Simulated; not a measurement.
# Al2Pd: the cost of one run

Program: the Python package of the program. Level of theory: DFT LDA, plane waves, PAW. These are calculated values, not measurements.

## 1. The system

It takes space group Fm-3m (No. 225, cubic). The conventional cell has a = 5.899 Å, b = 5.899 Å, c = 5.899 Å, α = 90.00°, β = 90.00°, γ = 90.00°. Al (site symmetry -43m) has 4 Pd at 2.55 Å as nearest neighbours. Pd (site symmetry m-3m) has 8 Al at 2.55 Å as nearest neighbours.

No structure file is read: the coordinates are typed or built in the script.

## 2. Script

File strain_al2pd.py:

```python
# -*- coding: utf-8 -*-
"""A tetragonal strain scan of Al2Pd."""

import dft as az
import matplotlib.pyplot as plt
import numpy as np

vectors0 = np.array([
    [0.0, 2.94953557, 2.94953557],
    [2.94953557, 0.0, 2.94953557],
    [2.94953557, 2.94953557, 0.0],
])
sites = [
    ("Al", [0.25, 0.25, 0.25]),
    ("Al", [0.75, 0.75, 0.75]),
    ("Pd", [0.0, 0.0, 0.0]),
]


def build(cell):
    crystal = az.Crystal(lattice=az.Lattice.of(cell))
    for symbol, position in sites:
        crystal = crystal.atom(symbol, position)
    return crystal

# clamped ions: the fractional positions stay as typed
values = np.linspace(-0.05, 0.05, 5)
energies = []
for d in values:
    strain = np.diag([d, d, (1 + d) ** -2 - 1])
    cell = vectors0 @ (np.eye(3) + strain)
    calculation = build(cell).calculation()
    calculation = calculation.scf(tolerance=1e-05)
    calculation = calculation.basis(35 * az.Ry)
    calculation = calculation.eigensolver("auto")
    calculation = calculation.mixing("broyden").functional(az.Functional.LDA)
    calculation = calculation.occupations("fermi_dirac", width=0.15).kpoints(10, 10, 10)
    r = calculation.run(threads=1).report
    energies.append(r["free_energy_ev"] / len(sites))
    print(f"d = {d:+.4f}  F = {energies[-1]:.5f} eV/atom")
energies = np.array(energies)

for value, e in zip(values, energies):
    print(f"strain {value:7.3f}   E - Emin = {1000 * (e - energies.min()):9.3f} meV/atom")
plt.figure(figsize=(4.5, 3))
plt.plot(values, 1000 * (energies - energies.min()), "o-")
plt.xlabel("strain")
plt.ylabel("meV/atom")
plt.tight_layout()
plt.savefig("strain.png", dpi=100)
curvature = 2 * np.polyfit(values, energies, 3)[1]
volume = abs(np.linalg.det(vectors0)) / len(sites)
print(f"d2E/dd2 over the volume: {curvature / volume * 160.21766:.1f} GPa")
```

## 3. The input behind the calls

The package turns the script's settings into the engine's input (first run):

```yaml
crystal:
  lattice:
    - [0.0, 2.8020587915, 3.2681834570637123]
    - [2.8020587915, 0.0, 3.2681834570637123]
    - [2.8020587915, 2.8020587915, 0.0]
  atoms:
    - { symbol: Al, position: [0.25, 0.25, 0.25] }
    - { symbol: Al, position: [0.75, 0.75, 0.75] }
    - { symbol: Pd, position: [0.0, 0.0, 0.0] }
basis:
  ecutwfc: 476.19925930478996
kpoints:
  mp_grid:
    grid: [10, 10, 10]
hamiltonian:
  xc: lda
scf:
  convergence:
    dr2_threshold: 1.0e-05
  mixing:
    algorithm: broyden
  occupations:
    method: fermi_dirac
    width: 0.15
  eigensolver:
    kind: auto
```

## 4. Running it

The run is started by

```console
python strain_al2pd.py
```

Q: Estimate wall time and peak memory on 1 thread of Arm Neoverse V2, shared host.

About 17 s, with a peak of 0.45 GiB.
